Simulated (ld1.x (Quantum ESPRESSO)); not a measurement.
# Te: generating and testing an ultrasoft potential

Task: generate the file, and judge it by its errors in other configurations, its logarithmic derivatives, its ghosts and its cutoff.

Program: ld1.x (Quantum ESPRESSO) 7.5. Reference atom: PBE, scalar-relativistic, spherical and spin-unpolarised. All values are calculated.

### Step 1. Starting point

The settings as typed:

```json
{
 "element": "tellurium (Te, Z = 52)",
 "type": "ultrasoft",
 "frozen core": "[Ar] 3d10",
 "valence charge": "24",
 "reference configuration": "4s2 4p6 4d10 5s2 5p4",
 "partial waves": "4s (bound): rcut 1.00, rcutus 1.15 bohr; 5s (bound): rcut 1.00, rcutus 1.15 bohr; 4p (bound): rcut 1.15, rcutus 1.20 bohr; 5p (bound): rcut 1.15, rcutus 1.20 bohr; 4d (bound): rcut 0.80, rcutus 1.10 bohr; 4d channel at -2.35 Ry: rcut 0.80, rcutus 1.10 bohr",
 "local potential": "all-electron potential smoothed inside 1.00 bohr (lloc = -2)",
 "core correction": "not asked for",
 "augmentation charge": "PSQ, inside the norm-conserving radii"
}
```

The nodes and maxima of the atom's own shells, from an earlier all-electron run, set the scale for the radii.

All-electron outer shells of the reference configuration (PBE, scalar-relativistic, ld1.x):

```
shell  level (eV)  outermost node (bohr)  outermost maximum (bohr)
   3p     -803.91                   0.13                      0.29
   3d     -560.05                      –                      0.24
   4s     -164.39                   0.38                      0.70
   4p     -114.41                   0.38                      0.74
   4d      -41.65                   0.36                      0.81
   5s      -15.11                   0.91                      1.80
   5p       -5.95                   1.00                      2.17
```

### Step 2. Generation

File Te.in:

```
 &input
   title='Te', zed=52., rel=1, dft='PBE', iswitch=3,
   config='[Kr] 4d10 5s2 5p4',
   nld=3, rlderiv=1.30, eminld=-14.0, emaxld=5.0, deld=0.04
 /
 &inputp
   pseudotype=3, tm=.true., lloc=-2, rcloc=1.00,
   nlcc=.false.,
   which_augfun='PSQ', rmatch_augfun_nc=.true.,
   file_pseudopw='Te.UPF', file_wfcaegen='ae.wfc', file_wfcncgen='nc.wfc', file_beta='beta', file_chi='chi', file_wfcusgen='us.wfc'
 /
6
4S  1  0   2.00   0.00  1.00  1.15  0.0
5S  2  0   2.00   0.00  1.00  1.15  0.0
4P  2  1   6.00   0.00  1.15  1.20  0.0
5P  3  1   4.00   0.00  1.15  1.20  0.0
4D  3  2  10.00   0.00  0.80  1.10  0.0
4D  3  2   0.00  -2.35  0.80  1.10  0.0
 &test
   configts(1)='4s2 4p6 4d10 5s2 5p4'
 /
```

Command:

```bash
$ ld1.x < Te.in > Te.out
```

The output, Te.out (without the banner and most projector matrices):

```text
     Program LD1 v.7.5
     --------------------------- All-electron run ----------------------------

     Te
     scalar relativistic calculation

     atomic number is 52.00
     dft =PBE   lsd =0 sic =0 latt =0  beta=0.20 tr2=1.0E-14
     Exchange-correlation= PBE
                           (   1   4   3   4   0   0   0)
     mesh =1245 r(mesh) =  99.36066 a.u. xmin = -7.00 dx = 0.01250
     1 Ry =  13.60569312 eV, c = 137.03599908

     n l     nl                  e(Ry)          e(Ha)          e(eV)
     1 0     1S 1( 2.00)     -2324.7109     -1162.3555    -31629.3034
     2 0     2S 1( 2.00)      -356.4935      -178.2468     -4850.3414
     2 1     2P 1( 6.00)      -320.0125      -160.0062     -4353.9918
     3 0     3S 1( 2.00)       -70.9437       -35.4718      -965.2379
     3 1     3P 1( 6.00)       -59.0864       -29.5432      -803.9118
     4 0     4S 1( 2.00)       -12.0823        -6.0411      -164.3877
     4 1     4P 1( 6.00)        -8.4089        -4.2045      -114.4091
     3 2     3D 1(10.00)       -41.1631       -20.5816      -560.0531
     4 2     4D 1(10.00)        -3.0615        -1.5307       -41.6533
     5 0     5S 1( 2.00)        -1.1104        -0.5552       -15.1083
     5 1     5P 1( 4.00)        -0.4375        -0.2188        -5.9531

     final scf error:  2.9E-15 reached in  25 iterations

     Etot =  -13588.969734 Ry,   -6794.484867 Ha, -184887.352059 eV

     Ekin =   14238.138353 Ry,    7119.069177 Ha,  193719.741078 eV
     Encl =  -32872.472217 Ry,  -16436.236108 Ha, -447252.769178 eV
     Eh   =    5396.402958 Ry,    2698.201479 Ha,   73421.802621 eV
     Exc  =    -351.038829 Ry,    -175.519414 Ha,   -4776.126579 eV

     normalization and overlap integrals

     s(1S/1S) =  1.000000  <r> =   0.0278  <r2> =    0.0010  r(max) =   0.0178
     s(2S/2S) =  1.000000  <r> =   0.1198  <r2> =    0.0169  r(max) =   0.1014
     s(2P/2P) =  1.000000  <r> =   0.1048  <r2> =    0.0134  r(max) =   0.0810
     s(3S/3S) =  1.000000  <r> =   0.3221  <r2> =    0.1186  r(max) =   0.2934
     s(3P/3P) =  1.000000  <r> =   0.3202  <r2> =    0.1189  r(max) =   0.2861
     s(4S/4S) =  1.000000  <r> =   0.7646  <r2> =    0.6608  r(max) =   0.7038
     s(4P/4P) =  1.000000  <r> =   0.8211  <r2> =    0.7688  r(max) =   0.7399
     s(3D/3D) =  1.000000  <r> =   0.2968  <r2> =    0.1043  r(max) =   0.2372
     s(4D/4D) =  1.000000  <r> =   0.9718  <r2> =    1.1108  r(max) =   0.8076
     s(5S/5S) =  1.000000  <r> =   2.0856  <r2> =    4.9430  r(max) =   1.7972
     s(5P/5P) =  1.000000  <r> =   2.6718  <r2> =    8.2888  r(max) =   2.1679

     ------------------------ End of All-electron run ------------------------

     --------------------- Generating US pseudopotential ---------------------

      Generating local potential from pseudized AE potential:
      Matching radius rcloc =   1.0000
      Enforcing V''(0)=0 (lloc=-2)

      Local pseudo, rcloc= 0.999 Estimated cut-off energy=    31.52 Ry
      Wfc-us  4S rcutus= 1.160  Estimated cut-off energy=    40.50 Ry
      Wfc-us  5S rcutus= 1.160  Estimated cut-off energy=    80.56 Ry
      Wfc-us  4P rcutus= 1.190  Estimated cut-off energy=    59.64 Ry
      Wfc-us  5P rcutus= 1.190  Estimated cut-off energy=   107.44 Ry
      Wfc-us  4D rcutus= 1.104  Estimated cut-off energy=    95.08 Ry
      Wfc-us  4D rcutus= 1.104  Estimated cut-off energy=    97.46 Ry

     Q pseudized with Bessel functions
     Expected ecutrho=     812.4913 due to l1=  2   l2=  2

     ------------------- End of pseudopotential generation -------------------

     [... the all-electron block is printed once more ...]


     Computing logarithmic derivative in   1.30673
     Computing logarithmic derivative in   1.30673
     Computing the partial wave expansion
     R is outside the sphere for l=    0 j= 0.00
     R is outside the sphere for l=    0 j= 0.00
     R is outside the sphere for l=    1 j= 0.00
     R is outside the sphere for l=    1 j= 0.00
     R is outside the sphere for l=    2 j= 0.00
     R is outside the sphere for l=    2 j= 0.00

     ---------------------- Testing the pseudopotential ----------------------

     Te
     scalar relativistic calculation

     atomic number is 52.00   valence charge is 24.00
     dft =PBE   lsd =0 sic =0 latt =0  beta=0.20 tr2=1.0E-14
     mesh =1245 r(mesh) =  99.36066 xmin = -7.00 dx = 0.01250

     n l     nl             e AE (Ry)        e PS (Ry)    De AE-PS (Ry)
     1 0     4S   1( 2.00)      -12.08227      -12.08176       -0.00051
     2 1     4P   1( 6.00)       -8.40892       -8.40846       -0.00046
     3 2     4D   1(10.00)       -3.06146       -3.06111       -0.00035
     2 0     5S   1( 2.00)       -1.11044       -1.11034       -0.00009
     3 1     5P   1( 4.00)       -0.43754       -0.43748       -0.00006

     eps = 4.9E-15  iter = 19

     Etot =  -13588.969734 Ry,   -6794.484867 Ha, -184887.352059 eV
     Etotps =  -543.504129 Ry,    -271.752065 Ha,   -7394.750396 eV

     Ekin =     218.085802 Ry,     109.042901 Ha,    2967.208490 eV
     Encl =   -1143.780180 Ry,    -571.890090 Ha,  -15561.922130 eV
     Ehrt =     447.158761 Ry,     223.579381 Ha,    6083.904884 eV
     Ecxc =     -43.065731 Ry,     -21.532865 Ha,    -585.939115 eV
     Epseu=     -21.902782 Ry,     -10.951391 Ha,    -298.002526 eV

     ---------------------- End of pseudopotential test ----------------------
```

Wall time 1.7 s (1 thread of Neoverse-V1, shared host). (Generation and the later configuration tests together.)

Partial waves on a coarse radial grid (AE all-electron, PS pseudo):

| r (bohr) | 5s AE | 5s PS | 4d AE | 4d PS |
| --- | --- | --- | --- | --- |
| 0.060 | -0.1431 | -0.1665 | -0.1452 | 0.0022 |
| 0.120 | -0.0752 | -0.3232 | -0.4484 | 0.0168 |
| 0.180 | 0.1696 | -0.4612 | -0.5949 | 0.0542 |
| 0.240 | 0.2625 | -0.5730 | -0.5253 | 0.1210 |
| 0.300 | 0.1867 | -0.6533 | -0.3064 | 0.2187 |
| 0.360 | 0.0241 | -0.6993 | -0.0209 | 0.3436 |
| 0.420 | -0.1492 | -0.7106 | 0.2699 | 0.4875 |
| 0.480 | -0.2875 | -0.6890 | 0.5299 | 0.6388 |
| 0.540 | -0.3719 | -0.6384 | 0.7424 | 0.7847 |
| 0.600 | -0.4004 | -0.5638 | 0.9025 | 0.9130 |
| 0.660 | -0.3799 | -0.4709 | 1.0125 | 1.0141 |
| 0.720 | -0.3214 | -0.3654 | 1.0783 | 1.0822 |
| 0.780 | -0.2362 | -0.2528 | 1.1076 | 1.1160 |
| 0.840 | -0.1348 | -0.1375 | 1.1083 | 1.1185 |
| 0.900 | -0.0254 | -0.0230 | 1.0873 | 1.0956 |
| 0.960 | 0.0852 | 0.0882 | 1.0508 | 1.0552 |
| 1.020 | 0.1926 | 0.1942 | 1.0034 | 1.0047 |
| 1.080 | 0.2934 | 0.2938 | 0.9492 | 0.9493 |
| 1.140 | 0.3855 | 0.3856 | 0.8912 | 0.8912 |
| 1.200 | 0.4680 | 0.4680 | 0.8315 | 0.8315 |
| 1.260 | 0.5402 | 0.5402 | 0.7719 | 0.7719 |
| 1.320 | 0.6023 | 0.6023 | 0.7136 | 0.7136 |
| 1.380 | 0.6545 | 0.6545 | 0.6573 | 0.6573 |
| 1.440 | 0.6973 | 0.6973 | 0.6038 | 0.6038 |
| 1.500 | 0.7314 | 0.7314 | 0.5533 | 0.5533 |
| 1.560 | 0.7577 | 0.7577 | 0.5059 | 0.5059 |

### Step 3. Transferability test

File Te.test.in:

```
 &input
   title='Te', zed=52., rel=1, dft='PBE', iswitch=2,
   config='[Kr] 4d10 5s2 5p4'
 /
 &test
   file_pseudo='Te.UPF', nconf=8,
   configts(1)='4s2 4p6 4d10 5s2 5p4',
   configts(2)='4s2 4p6 4d10 5s2 5p3',
   configts(3)='4s2 4p6 4d10 5s2 5p2',
   configts(4)='4s2 4p6 4d10 5s2 5p1',
   configts(5)='4s1 4p6 4d10 5s2 5p4',
   configts(6)='4s2 4p6 4d10 5s2 5p3.5',
   configts(7)='4s2 4p5 4d10 5s2 5p4',
   configts(8)='4s2 4p6 4d10 5s2 5p4.3'
 /
```

Command:

```bash
$ ld1.x < Te.test.in > Te.test.out
```

Te.test.out, the pseudopotential blocks:

```text
     ---------------------- Testing the pseudopotential ----------------------

     Te
     scalar relativistic calculation

     atomic number is 52.00   valence charge is 24.00
     dft =PBE   lsd =0 sic =0 latt =0  beta=0.20 tr2=1.0E-14
     mesh =1245 r(mesh) =  99.36066 xmin = -7.00 dx = 0.01250

     n l     nl             e AE (Ry)        e PS (Ry)    De AE-PS (Ry)
     1 0     4S   1( 2.00)      -12.08227      -12.08176       -0.00051
     2 1     4P   1( 6.00)       -8.40892       -8.40846       -0.00046
     3 2     4D   1(10.00)       -3.06146       -3.06111       -0.00035
     2 0     5S   1( 2.00)       -1.11044       -1.11034       -0.00009
     3 1     5P   1( 4.00)       -0.43754       -0.43748       -0.00006

     eps = 5.2E-15  iter = 19

     Etot =  -13588.969734 Ry,   -6794.484867 Ha, -184887.352059 eV
     Etotps =  -543.504129 Ry,    -271.752065 Ha,   -7394.750396 eV

     Ekin =     218.085802 Ry,     109.042901 Ha,    2967.208490 eV
     Encl =   -1143.780180 Ry,    -571.890090 Ha,  -15561.922130 eV
     Ehrt =     447.158761 Ry,     223.579381 Ha,    6083.904884 eV
     Ecxc =     -43.065731 Ry,     -21.532865 Ha,    -585.939115 eV
     Epseu=     -21.902782 Ry,     -10.951391 Ha,    -298.002526 eV

     ---------------------- End of pseudopotential test ----------------------

     ---------------------- Testing the pseudopotential ----------------------

     Te
     scalar relativistic calculation

     atomic number is 52.00   valence charge is 24.00
     dft =PBE   lsd =0 sic =0 latt =0  beta=0.20 tr2=1.0E-14
     mesh =1245 r(mesh) =  99.36066 xmin = -7.00 dx = 0.01250

     n l     nl             e AE (Ry)        e PS (Ry)    De AE-PS (Ry)
     1 0     4S   1( 2.00)      -12.74770      -12.74686       -0.00084
     2 1     4P   1( 6.00)       -9.07404       -9.07336       -0.00068
     3 2     4D   1(10.00)       -3.72467       -3.72418       -0.00050
     2 0     5S   1( 2.00)       -1.72300       -1.72289       -0.00011
     3 1     5P   1( 3.00)       -1.00564       -1.00554       -0.00011

     eps = 9.5E-15  iter = 23

     Etot =  -13588.254684 Ry,   -6794.127342 Ha, -184877.623306 eV
     Etotps =  -542.788912 Ry,    -271.394456 Ha,   -7385.019372 eV
     dEtot_ae =       0.715050 Ry
     dEtot_ps =       0.715217 Ry,   Delta E=      -0.000167 Ry

     Ekin =     217.159829 Ry,     108.579915 Ha,    2954.609997 eV
     Encl =   -1127.805669 Ry,    -563.902835 Ha,  -15344.577839 eV
     Ehrt =     431.836534 Ry,     215.918267 Ha,    5875.435365 eV
     Ecxc =     -42.536754 Ry,     -21.268377 Ha,    -578.742022 eV
     Epseu=     -21.442853 Ry,     -10.721426 Ha,    -291.744873 eV

     ---------------------- End of pseudopotential test ----------------------

     ---------------------- Testing the pseudopotential ----------------------

     Te
     scalar relativistic calculation

     atomic number is 52.00   valence charge is 24.00
     dft =PBE   lsd =0 sic =0 latt =0  beta=0.20 tr2=1.0E-14
     mesh =1245 r(mesh) =  99.36066 xmin = -7.00 dx = 0.01250

     n l     nl             e AE (Ry)        e PS (Ry)    De AE-PS (Ry)
     1 0     4S   1( 2.00)      -13.51021      -13.50915       -0.00106
     2 1     4P   1( 6.00)       -9.83581       -9.83506       -0.00075
     3 2     4D   1(10.00)       -4.48250       -4.48203       -0.00047
     2 0     5S   1( 2.00)       -2.40445       -2.40434       -0.00011
     3 1     5P   1( 2.00)       -1.63930       -1.63910       -0.00020

     eps = 2.5E-15  iter = 38

     Etot =  -13586.937253 Ry,   -6793.468626 Ha, -184859.698745 eV
     Etotps =  -541.471177 Ry,    -270.735588 Ha,   -7367.090668 eV
     dEtot_ae =       2.032481 Ry
     dEtot_ps =       2.032952 Ry,   Delta E=      -0.000471 Ry

     Ekin =     215.429979 Ry,     107.714990 Ha,    2931.074188 eV
     Encl =   -1109.472308 Ry,    -554.736154 Ha,  -15095.139752 eV
     Ehrt =     415.030792 Ry,     207.515396 Ha,    5646.781590 eV
     Ecxc =     -41.933097 Ry,     -20.966549 Ha,    -570.528853 eV
     Epseu=     -20.526543 Ry,     -10.263271 Ha,    -279.277842 eV

     ---------------------- End of pseudopotential test ----------------------
```

5 tests gave no usable energy difference (4s2 4p6 4d10 5s2 5p1; 4s1 4p6 4d10 5s2 5p4; 4s2 4p6 4d10 5s2 5p3.5; 4s2 4p5 4d10 5s2 5p4; others); the test run stopped with "negative rho".

Energies count from the reference configuration 4s2 4p6 4d10 5s2 5p4; the error is all-electron less pseudo.

| valence configuration | charge | ΔE all-electron (eV) | error AE − PS (meV) |
| --- | --- | --- | --- |
| 4s2 4p6 4d10 5s2 5p3 | +1 | 9.729 | -2.3 |
| 4s2 4p6 4d10 5s2 5p2 | +2 | 27.653 | -6.4 |

### Step 4. Does it scatter like the atom?

Taken from the files of the generation run. The phase is arctan(r·u′/u) with u = r·R, unwrapped, with energies in Ry. A pole is an energy at which the radial function vanishes at the test radius. The pseudo phase is shifted by a multiple of π to meet the all-electron one at the reference energy. Levels narrower than the energy grid can be missing from the poles. Left out: p, where the overlap operator is not positive , so their phases aren't trusted. The last column is the largest difference on the grid between −1 and +1 Ry.

```tsv
channel	radius (bohr)	reference (Ry)	poles AE	poles PS	window around the reference with phases within 0.05 rad (Ry)	largest difference near zero (rad)
s	1.31	-1.11	-10.88	-10.89	below 3.0	0.003
d	1.31	-3.06	-0.24	-0.25	the whole range	0.001
```

Phases (rad) along the scan:

| E (Ry) | s AE | s PS | d AE | d PS |
| --- | --- | --- | --- | --- |
| -14.00 | 0.948 | 0.943 | 1.335 | 1.335 |
| -13.04 | -0.068 | -0.076 | 1.322 | 1.322 |
| -12.08 | -1.300 | -1.300 | 1.307 | 1.307 |
| -11.12 | -1.542 | -1.542 | 1.288 | 1.288 |
| -10.16 | -1.633 | -1.634 | 1.265 | 1.264 |
| -9.20 | -1.685 | -1.686 | 1.233 | 1.233 |
| -8.24 | -1.722 | -1.723 | 1.190 | 1.190 |
| -7.28 | -1.752 | -1.753 | 1.124 | 1.124 |
| -6.32 | -1.780 | -1.781 | 1.012 | 1.011 |
| -5.36 | -1.808 | -1.809 | 0.777 | 0.776 |
| -4.40 | -1.838 | -1.838 | 0.160 | 0.159 |
| -3.44 | -1.871 | -1.872 | -0.811 | -0.810 |
| -2.48 | -1.911 | -1.911 | -1.264 | -1.263 |
| -1.52 | -1.961 | -1.961 | -1.448 | -1.448 |
| -0.56 | -2.025 | -2.025 | -1.547 | -1.547 |
| 0.40 | -2.113 | -2.114 | -1.611 | -1.612 |
| 1.36 | -2.242 | -2.248 | -1.660 | -1.661 |
| 2.32 | -2.440 | -2.461 | -1.701 | -1.702 |
| 3.28 | -2.754 | -2.817 | -1.739 | -1.741 |
| 4.24 | -3.199 | -3.328 | -1.778 | -1.780 |

### Step 5. Plane-wave convergence, by spherical Bessel functions

A separate test, outside the generator: the pseudo-atom's Hamiltonian at the reference potential is diagonalised in spherical Bessel functions j_l(qr) that vanish at 20 bohr, with q² up to the cutoff.

No cutoffs are read. The overlap operator is not positive in p (lowest eigenvalue -0.018), so the test is not defined there. The ghost test is not conclusive.

### Step 6. Summary of results

| quantity | value |
| --- | --- |
| cutoffs | not determined |
| bound ghosts | not determined |
| largest test error (AE − PS) | -6.4 meV, for 4s2 4p6 4d10 5s2 5p2 (5 tests unsolved) |
| largest phase difference near zero energy, channels read | 0.003 rad |
| lowest eigenvalue of the overlap (Bessel basis) | -0.018 (p) |
| density cutoff estimated by the generator | 812 Ry |

The overlap operator is not positive definite in p, so a plane-wave run would break down once the basis is large enough. The worst unpolarised test, 4s2 4p6 4d10 5s2 5p2, is off by 6.4 meV on 27.7 eV; by total energies transferability rates as good where solved. The test run broke off, so later configurations gave nothing; the verdict rests on few tests. No cutoffs are read. Ghosts could not be judged. Near zero energy the phases of the channels with partial waves that could be evaluated agree within 0.003 rad.
